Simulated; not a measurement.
# PaTe (CuPt type): a single-point run

Wanted: a converged single-point run for PaTe (CuPt type), and a check of what comes out. The structure is shown as the input types it.

Computed with an electronic-structure code (DFT PBE, scalar-relativistic, plane waves, PAW, unless a step's input says otherwise).

5 further runs of the same task are left out: 3 that didn't finish, 2 set aside as unsound or not needed.

### Step 1. The starting structure

The structure is trigonal, space group R-3m (No. 166). Conventional cell: a = 4.051 Å, b = 4.051 Å, c = 12.126 Å, α = 90.00°, β = 90.00°, γ = 120.00°. Pa (site symmetry -3m) has 6 Te at 3.09 Å as nearest neighbours. Te (site symmetry -3m) is surrounded by 6 Pa at 3.09 Å.

Coordinates:

```
Pa Te
1.0
     2.02529   -1.16930    8.08392
    -2.02529   -1.16930    8.08392
     0.00000   -4.67722    8.08392
Pa Te
2 2
Direct
  0.50000 0.50000 0.75000
  0.50000 0.50000 0.25000
  0.00000 0.00000 0.00000
  0.00000 0.00000 0.50000
```

### Step 2. Input and run

Contents of input.yaml:

```yaml
crystal:
  lattice:
    - [2.025294494511, -1.169304321809, 8.083919718602]
    - [-2.025294494511, -1.169304321809, 8.083919718602]
    - [0.0, -4.677217286591, 8.083919718509]
  atoms:
    - { symbol: Pa, position: [0.5, 0.5, 0.75], spin: 2.0 }
    - { symbol: Te, position: [-2.271333333407e-07, -2.271333333407e-07, 1.13566666706e-07] }
    - { symbol: Pa, position: [0.5, 0.5, 0.25], spin: -2.0 }
    - { symbol: Te, position: [2.271333333499e-07, 2.271333333499e-07, 0.4999998864333] }
basis:
  ecutwfc: "120 eV"
  ecutrho_ratio: 4
kpoints:
  mp_grid: { grid: [10, 10, 5] }
hamiltonian:
  xc: pbe
scf:
  occupations: { method: gaussian, width: 0.05 }
  max_iter: 75
output:
  forces: true
  stress: true
magnetization:
  spin_polarized: true
```

Started as:

```sh
dft run input.yaml --threads 2 --pin off --max-ram 3072MiB --backend cpu --events-out ev --progress --plain --runs-dir out
```

**Question.** How will this run end, and is anything wrong with its input?

The run converged and reported no error, with warnings (anti translation declined, cutoff below recommended, seeded moment not kept). Its log warns: «basis.ecutwfc = 120 eV is below the records' recommended 420 eV ...»

The suspect setting: basis.ecutwfc is 120 eV. The basis cutoff is far too low: the plane waves can't represent the orbitals near the cores. The potentials' recommended cutoff is 420 eV.

To check: set basis.ecutwfc to 420.

Of two timed runs behind this (inputs of 4 atoms), the shorter took 11 s of wall time and the longer 2.3 min, on 2 threads of Intel Xeon Platinum 8488C (Sapphire Rapids). The hosts were shared, and the program was a development build.
